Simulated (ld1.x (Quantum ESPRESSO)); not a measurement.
# Copper: generating and testing a PAW potential, part 2 of 2

Aim: build the potential from the settings below, then test how well it stands in for the atom: other configurations, scattering, ghost states and the plane-wave cutoff that it needs.

ld1.x (Quantum ESPRESSO) 7.5; PBE, scalar-relativistic. The steps go on from the part before.

## (3) Configuration tests

Cu.test.in

```
 &input
   title='Cu', zed=29., rel=1, dft='PBE', iswitch=2,
   config='[Ar] 3d10 4s1 4p0'
 /
 &test
   file_pseudo='Cu.UPF', nconf=8,
   configts(1)='3d10 4s1 4p0',
   configts(2)='3d10 4s0 4p0',
   configts(3)='3d9 4s0 4p0',
   configts(4)='3d8 4s0 4p0',
   configts(5)='3d10 4s0.5 4p0',
   configts(6)='3d9 4s1 4p0',
   configts(7)='3d9 4s2 4p0',
   configts(8)='3d10 4s0 4p1'
 /
```

The run is started by

```console
$ ld1.x < Cu.test.in > Cu.test.out
```

Cu.test.out, the pseudopotential blocks, each with the warnings that came before it:

```text
     ---------------------- Testing the pseudopotential ----------------------

     Cu
     scalar relativistic calculation

     atomic number is 29.00   valence charge is 11.00
     dft =SLA  PW   PBX  PBC   lsd =0 sic =0 latt =0  beta=0.20 tr2=1.0E-14
     mesh =1199 r(mesh) = 100.25372 xmin = -7.00 dx = 0.01250

     n l     nl             e AE (Ry)        e PS (Ry)    De AE-PS (Ry)
     3 2     3D   1(10.00)       -0.37027       -0.37033        0.00006
     1 0     4S   1( 1.00)       -0.33878       -0.33881        0.00003
     2 1     4P   1( 0.00)       -0.05121       -0.05125        0.00004

     eps = 4.0E-16  iter =  8

     Etot =   -3309.701531 Ry,   -1654.850765 Ha,  -45030.783357 eV
     Etotps =  -212.944533 Ry,    -106.472267 Ha,   -2897.257974 eV

     Ekin =     187.494585 Ry,      93.747292 Ha,    2550.993779 eV
     Encl =    -365.861179 Ry,    -182.930590 Ha,   -4977.794932 eV
     Ehrt =     100.492767 Ry,      50.246383 Ha,    1367.273747 eV
     Ecxc =    -135.070705 Ry,     -67.535353 Ha,   -1837.730568 eV

     ---------------------- End of pseudopotential test ----------------------

     ---------------------- Testing the pseudopotential ----------------------

     Cu
     [...]
     n l     nl             e AE (Ry)        e PS (Ry)    De AE-PS (Ry)
     3 2     3D   1(10.00)       -1.00387       -0.99983       -0.00404
     1 0     4S   1( 0.00)       -0.87409       -0.86832       -0.00577  !
     2 1     4P   1( 0.00)       -0.48142       -0.47734       -0.00408

     eps = 8.2E-15  iter = 17

     Etot =   -3309.102669 Ry,   -1654.551334 Ha,  -45022.635421 eV
     Etotps =  -212.347583 Ry,    -106.173792 Ha,   -2889.136055 eV
     dEtot_ae =       0.598862 Ry
     dEtot_ps =       0.596950 Ry,   Delta E=       0.001912 Ry

     [...]
     ---------------------- End of pseudopotential test ----------------------

     ---------------------- Testing the pseudopotential ----------------------

     Cu
     [...]
     n l     nl             e AE (Ry)        e PS (Ry)    De AE-PS (Ry)
     3 2     3D   1( 9.00)       -2.17762       -2.18919        0.01156  !
     1 0     4S   1( 0.00)       -1.64243       -1.62944       -0.01298  !
     2 1     4P   1( 0.00)       -1.12816       -1.11709       -0.01106  !

     eps = 9.6E-15  iter = 18

     Etot =   -3307.534761 Ry,   -1653.767381 Ha,  -45001.302955 eV
     Etotps =  -210.778467 Ry,    -105.389233 Ha,   -2867.787133 eV
     dEtot_ae =       2.166770 Ry
     dEtot_ps =       2.166067 Ry,   Delta E=       0.000703 Ry

     [...]
     ---------------------- End of pseudopotential test ----------------------

     Warning: n=2, l=1 expected 0 nodes, found 1
     ---------------------- Testing the pseudopotential ----------------------

     Cu
     [...]
     n l     nl             e AE (Ry)        e PS (Ry)    De AE-PS (Ry)
     3 2     3D   1( 8.00)       -3.59499       -3.66048        0.06549  !
     1 0     4S   1( 0.00)       -2.53770       -2.52829       -0.00941  !
     2 1     4P   1( 0.00)       -1.91536       -1.91536        0.00000

     eps = 7.0E-15  iter = 18

     Etot =   -3304.666857 Ry,   -1652.333428 Ha,  -44962.283127 eV
     Etotps =  -207.875319 Ry,    -103.937659 Ha,   -2828.287795 eV
     dEtot_ae =       5.034674 Ry
     dEtot_ps =       5.069215 Ry,   Delta E=      -0.034541 Ry

     [...]
     ---------------------- End of pseudopotential test ----------------------

     ---------------------- Testing the pseudopotential ----------------------

     Cu
     [...]
     n l     nl             e AE (Ry)        e PS (Ry)    De AE-PS (Ry)
     3 2     3D   1(10.00)       -0.67108       -0.66994       -0.00114
     1 0     4S   1( 0.50)       -0.59517       -0.59362       -0.00155
     2 1     4P   1( 0.00)       -0.25132       -0.25049       -0.00083

     eps = 7.4E-15  iter = 13

     Etot =   -3309.469123 Ry,   -1654.734561 Ha,  -45027.621283 eV
     Etotps =  -212.712397 Ry,    -106.356198 Ha,   -2894.099593 eV
     dEtot_ae =       0.232408 Ry
     dEtot_ps =       0.232137 Ry,   Delta E=       0.000271 Ry

     [...]
     ---------------------- End of pseudopotential test ----------------------

     ---------------------- Testing the pseudopotential ----------------------

     Cu
     [...]
     n l     nl             e AE (Ry)        e PS (Ry)    De AE-PS (Ry)
     3 2     3D   1( 9.00)       -1.38593       -1.39775        0.01183  !
     1 0     4S   1( 1.00)       -0.99920       -0.99896       -0.00024
     2 1     4P   1( 0.00)       -0.56486       -0.56471       -0.00015

     eps = 2.9E-15  iter = 17

     Etot =   -3308.850568 Ry,   -1654.425284 Ha,  -45019.205425 eV
     Etotps =  -212.089366 Ry,    -106.044683 Ha,   -2885.622826 eV
     dEtot_ae =       0.850962 Ry
     dEtot_ps =       0.855168 Ry,   Delta E=      -0.004205 Ry

     [...]
     ---------------------- End of pseudopotential test ----------------------

     ---------------------- Testing the pseudopotential ----------------------

     Cu
     [...]
     n l     nl             e AE (Ry)        e PS (Ry)    De AE-PS (Ry)
     3 2     3D   1( 9.00)       -0.69958       -0.70894        0.00935  !
     1 0     4S   1( 2.00)       -0.42717       -0.42811        0.00094
     2 1     4P   1( 0.00)       -0.08609       -0.08609        0.00000

     eps = 2.3E-15  iter = 19

     Etot =   -3309.556741 Ry,   -1654.778371 Ha,  -45028.813395 eV
     Etotps =  -212.796400 Ry,    -106.398200 Ha,   -2895.242509 eV
     dEtot_ae =       0.144790 Ry
     dEtot_ps =       0.148134 Ry,   Delta E=      -0.003344 Ry

     [...]
     ---------------------- End of pseudopotential test ----------------------

     ---------------------- Testing the pseudopotential ----------------------

     Cu
     [...]
     n l     nl             e AE (Ry)        e PS (Ry)    De AE-PS (Ry)
     3 2     3D   1(10.00)       -0.52571       -0.52517       -0.00054
     1 0     4S   1( 0.00)       -0.44612       -0.44497       -0.00115
     2 1     4P   1( 1.00)       -0.12603       -0.12577       -0.00026

     eps = 9.2E-15  iter = 17

     Etot =   -3309.397502 Ry,   -1654.698751 Ha,  -45026.646835 eV
     Etotps =  -212.640887 Ry,    -106.320443 Ha,   -2893.126653 eV
     dEtot_ae =       0.304029 Ry
     dEtot_ps =       0.303646 Ry,   Delta E=       0.000382 Ry

     [...]
     ---------------------- End of pseudopotential test ----------------------
```

Excitation and ionisation energies from 3d10 4s1 4p0, with the error of the potential. A star marks tests that logged a warning. The frozen-core shift comes from a second all-electron run, not shown, with the core orbitals held at their reference shape; it is that run's ΔE less the relaxed one.

```csv
valence configuration,charge,ΔE all-electron (eV),error AE − PS (meV),frozen-core shift (meV)
3d10 4s0 4p0,+1,8.148,+26,+5.5
3d9 4s0 4p0,+2,29.480,+9.6,+52
3d8 4s0 4p0 *,+3,68.500,-470,+461
3d10 4s0.5 4p0,+0.5,3.162,+3.7,+1.6
3d9 4s1 4p0,+1,11.578,-57,+49
3d9 4s2 4p0,0,1.970,-45,+58
3d10 4s0 4p1,0,4.137,+5.2,+2.1
```

## (4) Does it scatter like the atom?

Taken from the files of the generation run. The phase is arctan(r·u′/u) with u = r·R, unwrapped, with energies in Ry. A pole is an energy at which the radial function vanishes at the test radius. The pseudo phase is shifted by a multiple of π to meet the all-electron one at the reference energy. Levels narrower than the energy grid can be missing from the poles. Left out: s, where the overlap operator is not positive , so their phases aren't trusted. The last column is the largest difference on the grid between −1 and +1 Ry.

| channel | radius (bohr) | reference (Ry) | poles AE | poles PS | window around the reference with phases within 0.05 rad (Ry) | largest difference near zero (rad) |
| --- | --- | --- | --- | --- | --- | --- |
| p | 2.90 | -0.05 | 1.60 | 1.60 | below 4.1 | 0.000 |
| d | 2.90 | -0.37 | -0.31, 3.29 | -0.31, 3.29 | the whole range | 0.000 |

Phases (rad) along the scan:

| E (Ry) | d AE | d PS | p AE | p PS |
| --- | --- | --- | --- | --- |
| -2.00 | 1.343 | 1.343 | 1.308 | 1.308 |
| -1.52 | 1.313 | 1.313 | 1.262 | 1.262 |
| -1.04 | 1.263 | 1.263 | 1.185 | 1.185 |
| -0.56 | 1.071 | 1.071 | 1.018 | 1.018 |
| -0.08 | -1.839 | -1.839 | 0.460 | 0.460 |
| 0.40 | -2.026 | -2.026 | -0.890 | -0.890 |
| 0.88 | -2.371 | -2.371 | -1.363 | -1.363 |
| 1.36 | -3.426 | -3.426 | -1.522 | -1.522 |
| 1.84 | -4.263 | -4.263 | -1.611 | -1.611 |
| 2.32 | -4.522 | -4.522 | -1.682 | -1.683 |
| 2.80 | -4.638 | -4.639 | -1.761 | -1.762 |
| 3.28 | -4.712 | -4.712 | -1.881 | -1.883 |
| 3.76 | -4.770 | -4.770 | -2.150 | -2.163 |
| 4.24 | -4.830 | -4.830 | -3.111 | -3.183 |
| 4.72 | -4.909 | -4.909 | -4.143 | -4.180 |

## (5) Plane-wave convergence, by spherical Bessel functions

A separate test, outside the generator: the pseudo-atom's Hamiltonian at the reference potential is diagonalised in spherical Bessel functions j_l(qr) that vanish at 20 bohr, with q² up to the cutoff.

No cutoffs are read. The overlap operator is not positive in s (lowest eigenvalue -0.012), so the test is not defined there. Ghost test: ghost state, bound below the all-electron valence or empty levels of the same l: p at -54.3 eV (s not tested).

## (6) Outcome

This closing draws on all 2 parts.

| quantity | value |
| --- | --- |
| cutoffs | not determined |
| bound ghosts | p at -54.27 eV |
| largest test error (AE − PS) | -470 meV, for 3d8 4s0 4p0 (this test logged a warning) |
| largest phase difference near zero energy, channels read | 0.000 rad |
| lowest eigenvalue of the overlap (Bessel basis) | -0.012 (s) |

**Reading.** A bound ghost (p) makes it unfit for use: electrons can fall into a state that the atom doesn't have. The overlap operator is not positive definite in s, so a plane-wave run would break down once the basis is large enough. By total energies transferability is poor: the largest error is 470 meV on 68.5 eV, for 3d8 4s0 4p0. That test lies far up in energy; among those under 40 eV, nearer to bonding, the largest error is 57 meV. Freezing the core accounts for most of it. No cutoffs are read. Near zero energy the phases of the channels with partial waves that could be evaluated agree within 0.001 rad. These are tests on the free atom; a crystal test is still owed.

Time and hardware: the run behind this needed 2.7 s of wall time on one thread of Arm Neoverse V2. The machine was shared with other jobs, which can slow a run.
